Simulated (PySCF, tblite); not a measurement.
# CH₃+: Lewis adducts, NMR shifts, part 3 of 4

tblite 0.8.0 and PySCF 2.14.0. Atoms count from 0. The steps go on from the part before.

## (20) Harmonic vibrations with GFN2-xTB

Job settings and geometry (Å):

```
{"job": {"kind": "ir", "xc": "GFN2-xTB", "basis": "xTB"}, "charge": 1, "multiplicity": 1}
C     -0.267401     0.178751     0.313575
H      0.494787     0.062082    -0.455212
H     -1.006083    -0.620776     0.226476
H     -0.765822     1.143200     0.194323
O      0.413590     0.112306     1.560484
C     -0.172560     0.182343     2.680019
C     -1.624658     0.341212     2.810794
C      0.679801     0.096201     3.869501
H     -1.953343     1.249261     2.296004
H     -1.941220     0.383786     3.848320
H     -2.145617    -0.481090     2.310871
H      0.367103    -0.747502     4.488524
H      1.729060    -0.011115     3.604998
H      0.543877     0.982465     4.492888
```

The log of the run:

```text
mode    cm-1     km/mol
  1     106.5      0.59
  2     129.6      1.73
  3     177.3     17.04
  4     243.0      2.51
  5     272.6      2.00
  6     372.0      1.57
  7     489.9      0.24
  8     542.5      6.53
  9     840.4      1.28
 10     851.1      0.11
 11     957.2      7.34
 12     982.1     10.27
 13    1026.1     56.89
 14    1066.6      2.73
 15    1081.5      0.04
 16    1126.4      3.71
 17    1287.2    181.90
 18    1333.5    159.03
 19    1341.2     93.89
 20    1375.8     42.69
 21    1384.8     30.91
 22    1396.0      9.32
 23    1403.7      3.33
 24    1414.1     69.77
 25    1426.0     48.42
 26    1438.0     37.57
 27    1516.6    300.50
 28    2957.8      8.41
 29    2979.8     18.12
 30    2985.9     13.18
 31    2990.1      0.07
 32    2994.9      1.09
 33    3006.4     29.59
 34    3049.4     11.05
 35    3064.8      3.65
 36    3082.4      3.95
ZPE 315.175  H(298)-E 335.928  G(298)-E 236.795 kJ/mol  S 332.49 J/(mol K)
```

The strongest bands and the atoms that carry them (share of the mass-weighted mode):

| cm⁻¹ | km/mol | atoms |
| --- | --- | --- |
| 1026 | 56.9 | C5 29 %, H11 12 %, H13 12 %, C7 11 % |
| 1287 | 181.9 | C5 55 %, H12 11 % |
| 1334 | 159.0 | H13 32 %, H11 32 % |
| 1341 | 93.9 | H8 33 %, H10 33 % |
| 1376 | 42.7 | H2 33 %, H3 33 %, H1 17 %, C0 10 % |
| 1414 | 69.8 | H1 16 %, H3 16 %, H2 16 %, H12 12 % |
| 1426 | 48.4 | H1 48 %, H2 20 %, H3 20 % |
| 1517 | 300.5 | C5 56 %, O4 26 % |

## (21) Optimising the geometry at PBE0-D3(BJ)/def2-SVP

This step treats C₄H₉O+, `C[O+]=C(C)C`.

Settings changed since step 20:

```diff
@@ -1,2 +1,2 @@
-{"job": {"kind": "ir", "xc": "GFN2-xTB", "basis": "xTB"}, "charge": 1, "multiplicity": 1}
+{"job": {"xc": "PBE0", "basis": "def2-SVP", "d3": "d3bj", "grid": 1, "kind": "geom"}, "charge": 1, "multiplicity": 1}
 C     -0.267401     0.178751     0.313575
```

The log of the run:

```text
step   0  E = -232.35149498  max force = 0.011784
step   1  E = -232.35271137  max force = 0.002346
step   2  E = -232.35273082  max force = 0.000350
step   3  E = -232.35273150  max force = 0.000062
optimisation converged
```

It took 15 s on 1 thread of Intel Xeon Platinum 8488C, shared host; peak memory 0.5 GiB.

Step by step:

| step | energy from step 0 (eV) | largest force component (eV/Å) |
| --- | --- | --- |
| 0 | 0.0000 | 0.6060 |
| 1 | -0.0331 | 0.1206 |
| 2 | -0.0336 | 0.0180 |
| 3 | -0.0336 | 0.0032 |

Distances of close pairs at the start and the end, largest changes first:

| bond | before (Å) | after (Å) | change (Å) |
| --- | --- | --- | --- |
| C0–O4 | 1.422 | 1.446 | +0.023 |
| C7–H11 | 1.092 | 1.105 | +0.013 |
| C7–H13 | 1.092 | 1.104 | +0.012 |
| C6–H8 | 1.094 | 1.104 | +0.010 |
| C6–H10 | 1.094 | 1.104 | +0.010 |
| C6–H9 | 1.086 | 1.095 | +0.010 |
| C7–H12 | 1.087 | 1.096 | +0.008 |
| C0–H2 | 1.092 | 1.098 | +0.006 |

The end geometry stands in the next job.

| at the end point | value |
| --- | --- |
| point group (found at 0.08 Å tolerance) | Cs |
| rotational constants (GHz, main isotopes) | 8.268, 4.005, 2.843 |

## (22) Single point (C₄H₉O+): wB97X-D3(BJ)/ma-def2-TZVP

Geometry: PBE0-D3(BJ)/def2-SVP.

Job settings and geometry (Å):

```
{"job": {"kind": "sp", "xc": "wB97X", "basis": "ma-def2-TZVP", "d3": "d3bj", "grid": 2}, "charge": 1, "multiplicity": 1}
C     -0.287758     0.153963     0.302714
H      0.492922     0.037848    -0.454686
H     -1.013148    -0.668035     0.240823
H     -0.782285     1.129344     0.203164
O      0.403052     0.093382     1.571136
C     -0.170694     0.184032     2.694441
C     -1.628329     0.358685     2.810026
C      0.703308     0.104571     3.868670
H     -1.939211     1.279934     2.286129
H     -1.948249     0.410160     3.856434
H     -2.149792    -0.474185     2.306286
H      0.371231    -0.738992     4.499978
H      1.757061    -0.010327     3.590753
H      0.554542     1.008514     4.485304
```

The log of the run:

```text
coarse grid: 11016 points
cycle   1  E = -232.9118479797  dE =  1.004e+00  |g| = 5.812e-01  |ddm| = 2.502e+00
cycle   2  E = -232.9293952917  dE = -1.755e-02  |g| = 6.004e-01  |ddm| = 7.084e-01
cycle   3  E = -232.9906392144  dE = -6.124e-02  |g| = 8.954e-02  |ddm| = 3.254e-01
cycle   4  E = -232.9920455453  dE = -1.406e-03  |g| = 3.358e-02  |ddm| = 8.447e-02
cycle   5  E = -232.9922839415  dE = -2.384e-04  |g| = 5.072e-03  |ddm| = 4.511e-02
cycle   6  E = -232.9922920914  dE = -8.150e-06  |g| = 2.111e-03  |ddm| = 9.401e-03
final grid: 104392 points
cycle   7  E = -232.9814643133  dE = -5.412e-05  |g| = 6.618e-03  |ddm| = 6.834e-02
cycle   8  E = -232.9814637290  dE =  5.844e-07  |g| = 7.224e-03  |ddm| = 9.660e-03
cycle   9  E = -232.9814719839  dE = -8.255e-06  |g| = 7.452e-04  |ddm| = 3.412e-03
cycle  10  E = -232.9814720873  dE = -1.034e-07  |g| = 2.421e-04  |ddm| = 7.656e-04
cycle  11  E = -232.9814721021  dE = -1.483e-08  |g| = 4.438e-05  |ddm| = 3.575e-04
cycle  12  E = -232.9814721028  dE = -6.607e-10  |g| = 1.591e-05  |ddm| = 7.152e-05
converged SCF energy = -232.9814721028
```

It took 12 s on 1 thread of Intel Xeon Platinum 8488C, shared host; peak memory 0.96 GiB.

## (23) Single point (C₃H₆O): wB97X-D3(BJ)/ma-def2-TZVP

Geometry: PBE0-D3(BJ)/def2-SVP.

Job settings and geometry (Å):

```
{"job": {"kind": "sp", "xc": "wB97X", "basis": "ma-def2-TZVP", "d3": "d3bj", "grid": 2}, "charge": 0, "multiplicity": 1}
O      0.305308     1.534370    -0.987700
C      0.107691     0.531712    -0.346081
C     -1.282324    -0.027940    -0.153833
C      1.235778    -0.229482     0.309607
H     -1.582629     0.085423     0.900632
H     -1.315635    -1.104401    -0.381899
H     -1.990571     0.516880    -0.790217
H      1.350090    -1.212455    -0.175573
H      2.170953     0.335030     0.209182
H      1.020329    -0.421326     1.372187
```

The log of the run:

```text
coarse grid: 8064 points
cycle   1  E = -193.1793319981  dE =  5.022e-01  |g| = 8.109e-01  |ddm| = 2.100e+00
cycle   2  E = -193.0603665790  dE =  1.190e-01  |g| = 1.214e+00  |ddm| = 1.416e+00
cycle   3  E = -193.3148040674  dE = -2.544e-01  |g| = 4.881e-02  |ddm| = 8.517e-01
cycle   4  E = -193.3154137921  dE = -6.097e-04  |g| = 2.548e-02  |ddm| = 7.093e-02
cycle   5  E = -193.3155880380  dE = -1.742e-04  |g| = 6.436e-03  |ddm| = 3.464e-02
cycle   6  E = -193.3156051227  dE = -1.708e-05  |g| = 1.775e-03  |ddm| = 1.408e-02
cycle   7  E = -193.3156068996  dE = -1.777e-06  |g| = 5.166e-04  |ddm| = 6.506e-03
final grid: 77064 points
cycle   8  E = -193.3084802943  dE = -3.221e-05  |g| = 4.699e-03  |ddm| = 3.482e-02
cycle   9  E = -193.3084781982  dE =  2.096e-06  |g| = 5.935e-03  |ddm| = 5.874e-03
cycle  10  E = -193.3084841036  dE = -5.905e-06  |g| = 4.103e-04  |ddm| = 3.271e-03
cycle  11  E = -193.3084841334  dE = -2.976e-08  |g| = 1.480e-04  |ddm| = 4.357e-04
cycle  12  E = -193.3084841391  dE = -5.741e-09  |g| = 1.796e-05  |ddm| = 1.417e-04
converged SCF energy = -193.3084841391
```

Wall time 4.5 s (1 thread of Intel Xeon Platinum 8488C, shared host); peak memory 0.76 GiB.

## (24) Geometry optimisation with GFN2-xTB

This step treats C₆H₈N+, `C[n+]1ccccc1`.

Job settings and geometry (Å):

```
{"job": {"kind": "relax", "xc": "GFN2-xTB", "basis": "xTB"}, "charge": 1, "multiplicity": 1}
C      0.021500    -0.003700    -0.016200
H      1.045100    -0.317100     0.056200
H     -0.786600    -0.754000    -0.068900
H     -0.238600     1.094200    -0.062300
N     -0.259300     0.127600     1.484000
C     -0.071900    -0.896000     2.288600
C     -0.285400    -0.824900     3.662000
C     -0.727500     0.378700     4.219400
C     -0.937000     1.441800     3.357400
C     -0.698400     1.271800     2.003500
H      0.289000    -1.829400     1.834500
H     -0.116700    -1.712400     4.301900
H     -0.939100     0.465100     5.303400
H     -1.293100     2.408900     3.725600
H     -0.850000     2.122400     1.300100
```

The log of the run:

```text
step      E/eV     max force
  0    -527.27087    5.208
  1    -527.83520    3.002
  2    -528.33364    2.149
  3    -528.44757    0.905
  4    -528.52433    0.754
  5    -528.55747    0.586
  6    -528.59390    0.410
  7    -528.60855    0.247
  8    -528.61763    0.267
  9    -528.62310    0.211
 10    -528.62678    0.167
 11    -528.62870    0.128
 12    -528.62955    0.058
 13    -528.62992    0.046
 14    -528.63017    0.045
 15    -528.63045    0.048
 16    -528.63071    0.044
 17    -528.63085    0.030
 18    -528.63093    0.029
 19    -528.63099    0.025
 20    -528.63109    0.027
 21    -528.63121    0.025
 22    -528.63128    0.014
 23    -528.63130    0.008
```

Along the way:

| step | energy from step 0 (eV) | largest force (eV/Å) |
| --- | --- | --- |
| 0 | 0.0000 | 5.2081 |
| 1 | -0.5643 | 3.0024 |
| 2 | -1.0628 | 2.1490 |
| 3 | -1.1767 | 0.9047 |
| 4 | -1.2535 | 0.7541 |
| 5 | -1.2866 | 0.5857 |
| 6 | -1.3230 | 0.4100 |
| 7 | -1.3377 | 0.2474 |
| 8 | -1.3468 | 0.2670 |
| 9 | -1.3522 | 0.2113 |
| 10 | -1.3559 | 0.1673 |
| 11 | -1.3578 | 0.1277 |
| 12 | -1.3587 | 0.0581 |
| 13 | -1.3591 | 0.0465 |
| 14 | -1.3593 | 0.0450 |
| 15 | -1.3596 | 0.0477 |
| 16 | -1.3598 | 0.0444 |
| 17 | -1.3600 | 0.0297 |
| 18 | -1.3601 | 0.0286 |
| 19 | -1.3601 | 0.0255 |
| 20 | -1.3602 | 0.0267 |
| 21 | -1.3603 | 0.0247 |
| 22 | -1.3604 | 0.0139 |
| 23 | -1.3604 | 0.0085 |

Close pairs (by a distance rule), those that changed most:

| bond | before (Å) | after (Å) | change (Å) |
| --- | --- | --- | --- |
| C0–N4 | 1.532 | 1.446 | -0.086 |
| C0–H3 | 1.129 | 1.087 | -0.042 |
| C9–H14 | 1.114 | 1.080 | -0.034 |
| C7–H12 | 1.108 | 1.079 | -0.029 |
| C6–H11 | 1.107 | 1.078 | -0.029 |
| N4–C5 | 1.315 | 1.340 | +0.024 |
| C5–H10 | 1.099 | 1.081 | -0.018 |
| C0–H1 | 1.073 | 1.091 | +0.018 |

The end geometry stands in the next job.

## (25) Harmonic vibrations with GFN2-xTB

Job settings and geometry (Å):

```
{"job": {"kind": "ir", "xc": "GFN2-xTB", "basis": "xTB"}, "charge": 1, "multiplicity": 1}
C     -0.026540     0.015643     0.129603
H      0.995996    -0.320529    -0.045791
H     -0.706290    -0.722695    -0.298574
H     -0.177616     0.964458    -0.379807
N     -0.271593     0.153532     1.547841
C     -0.065232    -0.902355     2.345918
C     -0.292531    -0.827080     3.703572
C     -0.744304     0.368179     4.251493
C     -0.949243     1.451226     3.407528
C     -0.703325     1.311426     2.055727
H      0.286642    -1.811039     1.878968
H     -0.116860    -1.692914     4.321801
H     -0.929298     0.453010     5.310865
H     -1.295859     2.398374     3.788839
H     -0.851963     2.133571     1.371102
```

The log of the run:

```text
mode    cm-1     km/mol
  1      15.5      0.75
  2     187.8      0.94
  3     362.9      0.01
  4     379.8      0.08
  5     431.3      3.23
  6     521.3      0.32
  7     613.4      0.15
  8     657.8     15.80
  9     759.1     48.12
 10     815.2      2.44
 11     874.6      0.04
 12     915.2      0.03
 13     933.8      0.01
 14     947.4      0.44
 15    1018.4      2.83
 16    1055.5      1.49
 17    1085.4      0.45
 18    1087.5      2.95
 19    1118.3      7.26
 20    1158.0      0.02
 21    1195.4      0.24
 22    1213.5      1.77
 23    1266.2      2.10
 24    1333.8      9.55
 25    1403.7     40.38
 26    1424.3      4.03
 27    1433.4     27.87
 28    1444.3      5.22
 29    1448.0     29.55
 30    1562.1      0.50
 31    1584.2     23.57
 32    3016.0      1.06
 33    3029.8      0.82
 34    3065.0      0.04
 35    3094.2      5.33
 36    3095.6      4.44
 37    3109.4      1.70
 38    3118.8     10.97
 39    3122.5      7.21
ZPE 328.365  H(298)-E 347.633  G(298)-E 248.629 kJ/mol  S 332.06 J/(mol K)
```

The strongest bands and the atoms that carry them (share of the mass-weighted mode):

| cm⁻¹ | km/mol | atoms |
| --- | --- | --- |
| 658 | 15.8 | N4 17 %, C8 13 %, C6 13 %, C5 11 % |
| 759 | 48.1 | H12 19 %, H13 18 %, H11 17 %, H14 11 % |
| 1334 | 9.6 | N4 24 %, C5 15 %, C7 14 %, C8 14 % |
| 1404 | 40.4 | H2 34 %, H1 33 %, C0 13 %, H3 13 % |
| 1433 | 27.9 | H3 50 %, H1 25 %, H2 20 % |
| 1448 | 29.6 | H3 26 %, H1 22 %, H2 20 % |
| 1584 | 23.6 | C9 23 %, C5 22 %, C6 21 %, C8 18 % |
| 3119 | 11.0 | H11 49 %, H13 39 % |

## (26) Optimising the geometry at PBE0-D3(BJ)/def2-SVP

This step treats C6H8N+, `C[n+]1ccccc1`.

Settings changed since step 25:

```diff
@@ -1,2 +1,2 @@
-{"job": {"kind": "ir", "xc": "GFN2-xTB", "basis": "xTB"}, "charge": 1, "multiplicity": 1}
+{"job": {"xc": "PBE0", "basis": "def2-SVP", "d3": "d3bj", "grid": 1, "kind": "geom"}, "charge": 1, "multiplicity": 1}
 C     -0.026540     0.015643     0.129603
```

The log of the run:

```text
step   0  E = -287.42994965  max force = 0.011568
step   1  E = -287.43136707  max force = 0.002073
step   2  E = -287.43138312  max force = 0.000116
step   3  E = -287.43138322  max force = 0.000028
optimisation converged
```

It took 24 s on 1 thread of Intel Xeon Platinum 8488C, shared host; peak memory 0.59 GiB.

Relaxation path:

| step | energy from step 0 (eV) | largest force component (eV/Å) |
| --- | --- | --- |
| 0 | 0.0000 | 0.5949 |
| 1 | -0.0386 | 0.1066 |
| 2 | -0.0390 | 0.0060 |
| 3 | -0.0390 | 0.0014 |

Distances of close pairs at the start and the end, largest changes first:

| bond | before (Å) | after (Å) | change (Å) |
| --- | --- | --- | --- |
| C0–N4 | 1.446 | 1.469 | +0.023 |
| C7–H12 | 1.079 | 1.092 | +0.014 |
| C8–H13 | 1.078 | 1.091 | +0.013 |
| C6–H11 | 1.078 | 1.091 | +0.013 |
| N4–C9 | 1.336 | 1.347 | +0.011 |
| C5–H10 | 1.081 | 1.092 | +0.011 |
| C9–H14 | 1.080 | 1.091 | +0.011 |
| N4–C5 | 1.340 | 1.350 | +0.010 |

The final coordinates are the input of the step that follows.

| at the end point | value |
| --- | --- |
| rotational constants (GHz, main isotopes) | 5.671, 2.621, 1.813 |

## (27) Single point (C6H8N+): wB97X-D3(BJ)/ma-def2-TZVP

Geometry: PBE0-D3(BJ)/def2-SVP.

Job settings and geometry (Å):

```
{"job": {"kind": "sp", "xc": "wB97X", "basis": "ma-def2-TZVP", "d3": "d3bj", "grid": 2}, "charge": 1, "multiplicity": 1}
C     -0.023822     0.009551     0.111067
H      1.010423    -0.320574    -0.050797
H     -0.721424    -0.727002    -0.309528
H     -0.176501     0.976855    -0.378695
N     -0.271679     0.149651     1.552072
C     -0.064356    -0.915611     2.354641
C     -0.292693    -0.832095     3.714634
C     -0.743257     0.372574     4.256127
C     -0.951429     1.460973     3.411722
C     -0.706524     1.320729     2.056825
H      0.287954    -1.827972     1.869601
H     -0.116123    -1.709052     4.339509
H     -0.929942     0.460835     5.328915
H     -1.302559     2.421526     3.792133
H     -0.850799     2.135865     1.345975
```

The log of the run:

```text
coarse grid: 12544 points
cycle   1  E = -288.1654177366  dE =  1.815e+00  |g| = 4.466e-01  |ddm| = 3.035e+00
cycle   2  E = -288.1814582262  dE = -1.604e-02  |g| = 4.554e-01  |ddm| = 7.411e-01
cycle   3  E = -288.2257598184  dE = -4.430e-02  |g| = 6.295e-02  |ddm| = 2.954e-01
cycle   4  E = -288.2266411031  dE = -8.813e-04  |g| = 2.649e-02  |ddm| = 1.225e-01
cycle   5  E = -288.2268033465  dE = -1.622e-04  |g| = 3.462e-03  |ddm| = 3.445e-02
cycle   6  E = -288.2268067086  dE = -3.362e-06  |g| = 1.235e-03  |ddm| = 8.108e-03
final grid: 121216 points
cycle   7  E = -288.2027738841  dE = -5.320e-05  |g| = 2.993e-03  |ddm| = 1.018e-01
cycle   8  E = -288.2027754502  dE = -1.566e-06  |g| = 1.813e-03  |ddm| = 8.790e-03
cycle   9  E = -288.2027761398  dE = -6.896e-07  |g| = 3.381e-04  |ddm| = 1.579e-03
cycle  10  E = -288.2027761670  dE = -2.718e-08  |g| = 2.260e-04  |ddm| = 7.696e-04
cycle  11  E = -288.2027761769  dE = -9.914e-09  |g| = 3.517e-05  |ddm| = 1.894e-04
converged SCF energy = -288.2027761769
```

It took 20 s on 1 thread of Intel Xeon Platinum 8488C, shared host; peak memory 1.2 GiB.

## (28) Single point (C₅H₅N): wB97X-D3(BJ)/ma-def2-TZVP

Geometry: PBE0-D3(BJ)/def2-SVP.

Job settings and geometry (Å):

```
{"job": {"kind": "sp", "xc": "wB97X", "basis": "ma-def2-TZVP", "d3": "d3bj", "grid": 2}, "charge": 0, "multiplicity": 1}
N     -1.575765    -0.277195    -0.003234
C     -0.700718    -1.279422     0.004934
C      0.682389    -1.094900     0.004083
C      1.175933     0.207261    -0.005806
C      0.267269     1.262559    -0.014389
C     -1.095687     0.963619    -0.012660
H     -1.119885    -2.292615     0.012681
H      1.353871    -1.956228     0.011096
H      2.252352     0.396740    -0.006782
H      0.604456     2.301354    -0.022361
H     -1.835396     1.772998    -0.019360
```

The log of the run:

```text
coarse grid: 9592 points
cycle   1  E = -248.4691008001  dE =  1.274e+00  |g| = 3.192e-01  |ddm| = 2.706e+00
cycle   2  E = -248.4856117735  dE = -1.651e-02  |g| = 2.664e-01  |ddm| = 6.411e-01
cycle   3  E = -248.4986601101  dE = -1.305e-02  |g| = 5.624e-02  |ddm| = 2.008e-01
cycle   4  E = -248.4993832796  dE = -7.232e-04  |g| = 1.979e-02  |ddm| = 9.807e-02
cycle   5  E = -248.4994797613  dE = -9.648e-05  |g| = 6.481e-03  |ddm| = 2.906e-02
cycle   6  E = -248.4994924282  dE = -1.267e-05  |g| = 1.368e-03  |ddm| = 1.010e-02
cycle   7  E = -248.4994933531  dE = -9.249e-07  |g| = 6.873e-04  |ddm| = 4.314e-03
final grid: 93896 points
cycle   8  E = -248.4795312252  dE = -4.013e-05  |g| = 2.226e-03  |ddm| = 7.072e-02
cycle   9  E = -248.4795321849  dE = -9.596e-07  |g| = 1.238e-03  |ddm| = 5.725e-03
cycle  10  E = -248.4795325182  dE = -3.333e-07  |g| = 2.669e-04  |ddm| = 1.234e-03
cycle  11  E = -248.4795325367  dE = -1.848e-08  |g| = 1.357e-04  |ddm| = 5.516e-04
cycle  12  E = -248.4795325406  dE = -3.894e-09  |g| = 2.559e-05  |ddm| = 1.437e-04
converged SCF energy = -248.4795325406
```

Wall time 10 s (1 thread of Intel Xeon Platinum 8488C, shared host); peak memory 0.97 GiB.

(Part 3 of 4 ends here.)
